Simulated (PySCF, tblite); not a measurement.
# C₂H₇BrNSi radical: geometry, infrared bands and EPR parameters

Aim: predict the infrared bands and EPR parameters of C₂H₇BrNSi radical (`CN(C)[SiH]Br`).

Computed with tblite 0.8.0 and PySCF 2.14.0, with density-fitted response routines of our own, on a single molecule in the gas phase. Atoms are numbered from 0 throughout.

**1. The starting structure**

12 atoms, charge 0, multiplicity 2; geometry from: force field or distance geometry start.

Bonds of the start (Å): C0–N1 1.47, N1–C2 1.47, N1–Si3 1.73, Si3–Br4 2.20, C0–H5 1.10, C0–H6 1.09, C0–H7 1.10, C2–H8 1.10, C2–H9 1.09, C2–H10 1.11, Si3–H11 1.47.

**2. Relaxing the molecule with GFN2-xTB**

The job: settings as JSON, then the geometry in Å.

```
{"job": {"kind": "relax", "xc": "GFN2-xTB", "basis": "xTB"}, "charge": 0, "multiplicity": 2}
C      1.210900     0.055900    -0.436700
N      0.037800     0.027400     0.456900
C     -0.608800    -1.285300     0.331300
Si    -0.875200     1.461300     0.769900
Br    -2.046300     1.905700    -1.038500
H      0.890000     0.092700    -1.490400
H      1.843600    -0.816500    -0.296100
H      1.843500     0.935300    -0.232000
H     -1.373400    -1.431300     1.106100
H      0.094000    -2.104300     0.452400
H     -1.106900    -1.389600    -0.651000
H      0.091900     2.548100     1.002100
```

Run with:

```sh
$ OMP_NUM_THREADS=1 python probes_run.py task.json out
```

This one command runs all jobs of the session in turn.

Standard output:

```text
step      E/eV     max force
  0    -451.39597    1.236
  1    -451.44993    0.878
  2    -451.48059    0.459
  3    -451.49269    0.244
  4    -451.49794    0.225
  5    -451.50321    0.208
  6    -451.50666    0.130
  7    -451.50840    0.107
  8    -451.50976    0.107
  9    -451.51139    0.126
 10    -451.51311    0.115
 11    -451.51480    0.102
 12    -451.51638    0.098
 13    -451.51791    0.094
 14    -451.51934    0.123
 15    -451.52062    0.112
 16    -451.52183    0.088
 17    -451.52309    0.094
 18    -451.52431    0.089
 19    -451.52538    0.091
 20    -451.52639    0.090
 21    -451.52772    0.119
 22    -451.52979    0.137
 23    -451.53227    0.128
 24    -451.53422    0.136
 25    -451.53569    0.096
 26    -451.53672    0.084
 27    -451.53756    0.094
 28    -451.53844    0.087
 29    -451.53928    0.072
 30    -451.54002    0.065
 31    -451.54070    0.065
 32    -451.54142    0.060
 33    -451.54211    0.054
 34    -451.54272    0.060
 35    -451.54328    0.071
 36    -451.54386    0.090
 37    -451.54475    0.091
 38    -451.54681    0.112
 39    -451.54902    0.103
 40    -451.55084    0.122
 41    -451.55259    0.112
 42    -451.55399    0.101
 43    -451.55479    0.082
 44    -451.55479    0.107
 45    -451.55578    0.079
 46    -451.55652    0.070
 47    -451.55931    0.102
 48    -451.56137    0.113
 49    -451.56456    0.272
 50    -451.56735    0.150
 51    -451.57239    0.093
 52    -451.57628    0.288
 53    -451.58003    0.083
 54    -451.58251    0.101
 55    -451.57318    0.489
 56    -451.58597    0.114
 57    -451.58773    0.084
 58    -451.58193    0.427
 59    -451.59108    0.076
 60    -451.59272    0.079
 61    -451.59345    0.241
 62    -451.59639    0.075
 63    -451.59733    0.072
 64    -451.59900    0.077
 65    -451.59966    0.079
 66    -451.60088    0.094
 67    -451.60214    0.107
 68    -451.60360    0.114
 69    -451.60502    0.129
 70    -451.60746    0.145
 71    -451.61045    0.207
 72    -451.61383    0.245
 73    -451.61865    0.169
 74    -451.62233    0.102
 75    -451.62523    0.125
 76    -451.62757    0.140
 77    -451.63189    0.148
 78    -451.63746    0.139
 79    -451.64030    0.182
 80    -451.64179    0.140
 81    -451.64354    0.256
 82    -451.64650    0.173
 83    -451.64894    0.102
 84    -451.65086    0.101
 85    -451.65359    0.104
 86    -451.65580    0.101
 87    -451.65675    0.094
 88    -451.65738    0.053
 89    -451.65786    0.044
 90    -451.65820    0.036
 91    -451.65844    0.041
 92    -451.65864    0.040
 93    -451.65882    0.033
 94    -451.65901    0.026
 95    -451.65919    0.035
 96    -451.65935    0.037
 97    -451.65950    0.034
 98    -451.65971    0.043
 99    -451.65992    0.036
100    -451.66004    0.019
101    -451.66007    0.008
```

Along the way: (not every step is listed)

| step | energy from step 0 (eV) | largest force (eV/Å) |
| --- | --- | --- |
| 0 | 0.0000 | 1.2356 |
| 1 | -0.0540 | 0.8777 |
| 2 | -0.0846 | 0.4593 |
| 3 | -0.0967 | 0.2444 |
| 4 | -0.1020 | 0.2247 |
| 5 | -0.1072 | 0.2076 |
| 6 | -0.1107 | 0.1300 |
| 7 | -0.1124 | 0.1068 |
| 8 | -0.1138 | 0.1073 |
| 16 | -0.1259 | 0.0879 |
| 24 | -0.1383 | 0.1361 |
| 32 | -0.1455 | 0.0597 |
| 40 | -0.1549 | 0.1223 |
| 48 | -0.1654 | 0.1127 |
| 56 | -0.1900 | 0.1139 |
| 64 | -0.2030 | 0.0771 |
| 72 | -0.2179 | 0.2448 |
| 80 | -0.2458 | 0.1397 |
| 88 | -0.2614 | 0.0528 |
| 96 | -0.2634 | 0.0375 |
| 97 | -0.2635 | 0.0338 |
| 98 | -0.2637 | 0.0426 |
| 99 | -0.2640 | 0.0355 |
| 100 | -0.2641 | 0.0187 |
| 101 | -0.2641 | 0.0080 |

Distances of close pairs at the start and the end, largest changes first:

```csv
bond,before (Å),after (Å),change (Å)
Si3–Br4,2.200,2.242,+0.042
C0–N1,1.475,1.436,-0.039
N1–C2,1.469,1.439,-0.030
C0–H7,1.102,1.087,-0.015
Si3–H11,1.473,1.459,-0.014
C2–H10,1.106,1.094,-0.012
C2–H8,1.098,1.087,-0.011
C2–H9,1.086,1.096,+0.011
```

The next job starts from the end point, and lists it.

**3. Harmonic vibrations with GFN2-xTB**

The job: settings as JSON, then the geometry in Å.

```
{"job": {"kind": "ir", "xc": "GFN2-xTB", "basis": "xTB"}, "charge": 0, "multiplicity": 2}
C      1.365427    -0.051637    -0.380910
N     -0.010362     0.100927     0.000922
C     -0.717439    -1.150493     0.059135
Si    -0.497249     1.510562     0.861624
Br    -2.711179     1.688597     0.558084
H      1.421828    -0.532162    -1.361268
H      1.917243    -0.673111     0.334300
H      1.849147     0.920314    -0.441882
H     -1.756495    -0.985807     0.333350
H     -0.265089    -1.835985     0.785624
H     -0.689093    -1.629802    -0.923683
H      0.094459     2.637912     0.148679
```

Standard output:

```text
mode    cm-1     km/mol
  1      57.1      2.27
  2     120.1      3.96
  3     164.5      5.01
  4     185.7      0.07
  5     261.9      1.92
  6     278.4      4.34
  7     383.7      5.42
  8     421.0     20.08
  9     542.3     88.39
 10     632.3     77.96
 11     705.3     96.29
 12    1039.2     96.37
 13    1061.7      1.67
 14    1085.4      0.54
 15    1127.2      4.08
 16    1211.4     39.35
 17    1304.1     32.85
 18    1425.4      3.52
 19    1435.7      1.27
 20    1473.2      0.67
 21    1485.3      3.23
 22    1495.9      7.75
 23    1508.2      2.46
 24    2261.3    266.82
 25    2906.6     44.05
 26    2908.7     59.24
 27    2958.1     14.62
 28    2963.1     75.46
 29    3032.9     24.76
 30    3041.2     22.77
```

Which atoms move in the most intense modes:

```csv
cm⁻¹,km/mol,atoms
542,88.4,H11 87 %
632,78.0,H11 89 %
705,96.3,"Si3 36 %, C2 18 %, C0 17 %"
1039,96.4,"H7 22 %, N1 18 %, C0 18 %, C2 16 %"
2261,266.8,H11 97 %
2907,44.0,H6 86 %
2909,59.2,H9 84 %
2963,75.5,"H5 72 %, H10 15 %"
```

**4. g tensor and hyperfine couplings: B3LYP/def2-TZVP-core+pcH-1**

The job, as its differences from that of step 3:

```diff
@@ -1,2 +1,2 @@
-{"job": {"kind": "ir", "xc": "GFN2-xTB", "basis": "xTB"}, "charge": 0, "multiplicity": 2}
+{"job": {"kind": "epr", "basis": "pcH-1"}, "charge": 0, "multiplicity": 2}
 C      1.365427    -0.051637    -0.380910
```

With the program's defaults for keys left out, this is: UKS B3LYP, def2-TZVP-core on Br, pcH-1 on C H N Si, non-relativistic, mean-field spin-orbit, GIAO.

Standard output:

```text
UKS, coarse grid
  cycle   1  E = -2998.84897816  |g| = 1.57e+00
  cycle   2  E = -2998.80628132  |g| = 6.38e-01
  cycle   3  E = -2998.79527845  |g| = 5.35e-01
  cycle   4  E = -2998.90713629  |g| = 1.13e-01
  cycle   5  E = -2998.91112286  |g| = 2.53e-02
  cycle   6  E = -2998.91136116  |g| = 7.69e-03
  cycle   7  E = -2998.91139261  |g| = 1.34e-03
  cycle   8  E = -2998.91139155  |g| = 8.23e-04
UKS, final grid
  cycle   1  E = -2998.91141250  |g| = 1.07e-03
  cycle   2  E = -2998.91141183  |g| = 1.72e-03
  cycle   3  E = -2998.91141297  |g| = 2.08e-04
  cycle   4  E = -2998.91141299  |g| = 6.50e-05
  cycle   5  E = -2998.91141299  |g| = 2.21e-05
E = -2998.91141299 Eh   <S^2> = 0.7529 (exact 0.7500)
g shifts (ppm)      1          2          3
  rmc          -184       -184       -184
  gc             33         75         63
  oz_so       -1110       1910      21267
  total       -1260       1802      21147
hyperfine (MHz)  atom isotope    a_iso     a_fc   dipolar eigenvalues
    0   13C      -7.16      -7.18     -1.01     -0.65      1.66
    1   14N      13.04      12.84    -12.30    -12.17     24.47
    2   13C      -7.51      -7.53     -0.87     -0.58      1.46
    3  29Si    -651.30    -651.07   -116.11     56.41     59.70
    4  79Br     107.85     103.86    -88.72    -83.71    172.43
    5    1H      20.16      20.16     -2.13     -1.64      3.77
    6    1H      12.64      12.64     -2.57     -1.59      4.15
    7    1H       0.46       0.44     -2.55     -1.56      4.11
    8    1H       0.54       0.52     -2.62     -1.38      4.00
    9    1H      18.74      18.72     -2.51     -1.57      4.07
   10    1H      19.47      19.46     -2.16     -1.62      3.78
   11    1H     170.26     170.20     -5.19     -0.93      6.12
```

Wall time 1.7 min (1 thread of Arm Neoverse V2, shared host); peak memory 1.1 GiB.

Principal g values 2.00106, 2.00412, 2.02347; g(iso) = 2.00955, against 2.00232 for a free electron.

Mean a(iso) over the nuclei that a row names, and the largest dipolar term of the row (other rows stand at the frozen geometry):

```
                 nuclei  isotope  a(iso) (MHz)  a(iso) (G, at g = 2.0023)  largest dipolar term (MHz)
                    Si3     29Si        -651.3                     -232.4                      -116.1
                    H11       1H         170.3                       60.8                         6.1
                    Br4     79Br         107.8                       38.5                       172.4
                     N1      14N          13.0                        4.7                        24.5
H5, H6, H7, H8, H9, H10       1H          12.0                        4.3                         4.2
                 C0, C2      13C          -7.3                       -2.6                         1.7
```

Mulliken spin populations:

```csv
atom,value (e)
C0,-0.01
N1,0.19
C2,-0.01
Si3,0.64
Br4,0.07
H5,0.01
H6,0.01
H7,0.00
H8,0.00
H9,0.01
H10,0.01
H11,0.08
```

In first order the couplings over 0.8 MHz of 1H, 79Br, 14N give 168 distinct lines over 211.2 G, if the averaged nuclei exchange fast; the same motion can average rows kept apart here too.

Orbitals, density, ELF and potential are computed afterwards from the orbital file.

ELF in a plane through or near 7 of the atoms.

Ten even steps from '0' (0.00) to '9' (1.00):
```
0000000000000000000000000000
0000000000000000000000000000
0000000000000000000000000000
0000000000000000000000000000
0000000000000014881000000000
0000000000023238993001100000
0000000000156239991046531000
0000000000145448950488763100
0000000000004885102763686300
0000000013225556315725277410
0000000036448228725823287410
0000000035337668211776887400
0000000014897102222335664100
0000000017999105999301332000
0000000028998009999700000000
0000000006993009999810000000
0000000000000006999500000000
0000000000000001453000000000
0000000000000000000000000000
0000000000000000000000000000
```
The map spans 11.7 Å across and 9.7 Å up, centred on the molecule. Atoms in the plane (x, y in Å): C0 (-1.2, -0.7), N1 (0.1, -0.1), C2 (0.0, 1.4), Br4 (3.2, 0.1), H7 (-1.1, -1.8), H8 (1.0, 1.8), H11 (1.4, -2.2).

log10 of the density (e/Å³) in the same plane.

Values, 10 rows by 14 columns:
```
-4.0 -4.0 -4.0 -4.0 -4.0 -4.0 -4.0 -4.0 -4.0 -4.0 -4.0 -4.0 -4.0 -4.0
-4.0 -4.0 -4.0 -4.0 -4.0 -3.7 -3.3 -3.2 -3.3 -3.8 -4.0 -4.0 -4.0 -4.0
-4.0 -4.0 -4.0 -4.0 -3.2 -2.1 -1.5 -1.4 -1.4 -2.2 -2.8 -2.9 -3.4 -3.4
-4.0 -4.0 -4.0 -3.9 -2.6 -1.2  0.0  0.2  0.2 -1.3 -1.3 -1.4 -2.1 -3.1
-4.0 -4.0 -4.0 -2.8 -1.8 -1.3 -0.2  0.2 -0.7 -0.9  0.0  0.1 -1.0 -2.3
-4.0 -4.0 -3.7 -2.2 -0.7  0.2  0.3  1.1 -0.2 -0.4  0.3  0.4 -0.8 -2.2
-4.0 -4.0 -3.9 -2.5 -1.1  0.1 -0.2 -0.8 -0.3 -0.4 -0.8 -0.9 -1.6 -2.7
-4.0 -4.0 -4.0 -3.3 -2.0 -0.8 -1.0 -1.4 -0.2 -0.4 -1.7 -2.4 -2.9 -3.7
-4.0 -4.0 -4.0 -4.0 -3.3 -2.7 -2.6 -2.3 -1.6 -1.7 -2.6 -3.6 -4.0 -4.0
-4.0 -4.0 -4.0 -4.0 -4.0 -4.0 -4.0 -3.6 -3.2 -3.2 -3.8 -4.0 -4.0 -4.0
```
The map spans 11.7 Å across and 9.7 Å up, centred on the molecule. Atoms in the plane (x, y in Å): C0 (-1.2, -0.7), N1 (0.1, -0.1), C2 (0.0, 1.4), Br4 (3.2, 0.1), H7 (-1.1, -1.8), H8 (1.0, 1.8), H11 (1.4, -2.2).

On the surface of density 0.002 e/bohr³ the electrostatic potential runs from -0.67 V near Br4 to 1.02 V near H7.

The spin density lies nearest to Si3 54 %; N1 19 %; H11 11 %; Br4 10 %.

**5. What came out**

| quantity | value |
| --- | --- |
| strongest single infrared mode (GFN2-xTB) | 2261 cm⁻¹, 267 km/mol |
| zero-point energy (GFN2-xTB) | 56.4 kcal/mol |
| g(iso) (B3LYP) | 2.00955 |
| ⟨S²⟩ | 0.753 (exact 0.75) |
| largest a(iso) (averaged by class) | 29Si on Si3, -651.3 MHz |
| potential on the surface of density 0.002 e/bohr³, 1st and 99th percentile | -0.67 V and 1.02 V |

What this shows: Relaxing lowered the energy by 0.264 eV in 101 steps; the close pair that moved most is Si3–Br4, from 2.200 to 2.242 Å. No mode is imaginary among the 30: a minimum at this level. The strongest single mode, at 2261 cm⁻¹, moves mainly H11. Unscaled tight-binding wavenumbers are off by several per cent, some by more. Its intensities can rank the bands wrongly. Most of the unpaired spin sits on Si3 (0.64 e). The isotropic g lies 7.2 ppt above the free-electron value. The hyperfine terms hold no scalar relativity, which the heavier nuclei need. The conformer search found further structures of the same energy, which may be mirror or relabelled copies of this one.
